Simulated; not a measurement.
**Cd3P2, relaxed**

Wanted: the geometry at rest of Cd3P2 (a known structure type filled with other elements, at an estimated volume), relaxing cell and atoms, and its electronic structure there.

Program: an electronic-structure code. Level of theory: DFT, r2SCAN, no spin polarisation, plane waves, PAW. These are calculated values, not measurements.

**1. The structure**

It takes space group Pn-3m (No. 224, cubic). Conventional cell: a = 6.237 Å, b = 6.237 Å, c = 6.237 Å, α = 90.00°, β = 90.00°, γ = 90.00°. Cd (site symmetry -42m) has 4 P at 2.70 Å as nearest neighbours. P (site symmetry -3m) has 6 Cd at 2.70 Å as nearest neighbours.

Its coordinates follow in the input file.

The first density is read from a saved solution for the starting cell.

**2. Relaxing**

input.yaml reads:

```yaml
crystal:
  lattice:
    - [6.237349, 0.0, 0.0]
    - [0.0, 6.237349, 0.0]
    - [0.0, 0.0, 6.237349]
  atoms:
    - { symbol: Cd, position: [0.0, 0.5, 0.5] }
    - { symbol: Cd, position: [0.0, 0.5, 0.0] }
    - { symbol: Cd, position: [0.5, 0.0, 0.5] }
    - { symbol: Cd, position: [0.0, 0.0, 0.5] }
    - { symbol: Cd, position: [0.5, 0.0, 0.0] }
    - { symbol: Cd, position: [0.5, 0.5, 0.0] }
    - { symbol: P, position: [0.25, 0.25, 0.25] }
    - { symbol: P, position: [0.25, 0.75, 0.75] }
    - { symbol: P, position: [0.75, 0.75, 0.25] }
    - { symbol: P, position: [0.75, 0.25, 0.75] }
  symmetry: { tolerance: 0.0003 }
kpoints:
  mp_grid: { grid: [6, 6, 6], shift: [0, 0, 0] }
magnetization:
  spin_polarized: false
scf:
  occupations: { method: fermi_dirac }
  lower_state_search: "off"
hamiltonian:
  pseudopotentials: { kind: paw }
  xc: r2scan
basis:
  ecutwfc: 500
  fft_grid_basis: typed
relax:
  max_steps: 40
  cell: { p_target: 0.0 }
  f_tol: 0.03
output:
  forces: true
  stress: true
  eigenvalues: true
  bader: true
  populations: true
  elf: true
  write_potential: true
  volumetric_format: npy
  dos:
    e_range: [-12, 8]
    de: 0.05
    projected: { site_lists: { Cd: [Cd], P: [P] } }
checkpoint:
  read: saved_state
```

Run with:

```bash
dft run input.yaml --threads 2 --pin off --max-ram 3584MiB --backend cpu --events-out ev --progress --plain --runs-dir out
```

Q: Predict the outcome of this session. Wanted: moves; energy gained; largest move; cell; volume; pressure at the end; character; Bader charges.

The runs gave:

| quantity | value |
| --- | --- |
| moves | 2 |
| energy gained | 2.0 meV/atom |
| largest move | 0.00 Å |
| space group (0.01 Å), before / after | Pn-3m / Pn-3m |
| cell | a = 6.197 Å, b = 6.197 Å, c = 6.197 Å, α = 90.00°, β = 90.00°, γ = 90.00° |
| volume | 23.80 Å³/atom (-1.9 %) |
| pressure at the end | -0.03 GPa |
| formation energy (elements from separate runs) | 0.05 eV/atom |
| character | metal |
| density of states, mean within 0.25 eV of the Fermi level | 0.29 per eV per cell |
| Bader charges | Cd +0.64, P -0.96 e |

**Reading.** The volume shrank by 1.9 %, and the atoms end where they began within the cell; the energy fell by 2.0 meV per atom. The run held to 48 symmetry operations, so a lower structure without them is not ruled out. Bands barely cross the Fermi level: a semimetal or poor metal at this level, where functional and spin-orbit coupling decide; within 0.25 eV of the Fermi level the density of states averages 0.29 per eV per cell, mostly P p (51 %) and Cd s (34 %). Set against separate runs on the elements (Cd hcp, P black phosphorus), it forms at 0.05 eV per atom, so at this geometry it is not bound against them. By Bader's partition Cd gives up most (+0.64 e) and P takes most (-0.96 e).

Timing: the run behind this (10 atoms in its input) took 91 s (wall time) on 2 threads of Intel Xeon 6975P-C (Granite Rapids). The host was shared, so the time is rough. The program was a development build.
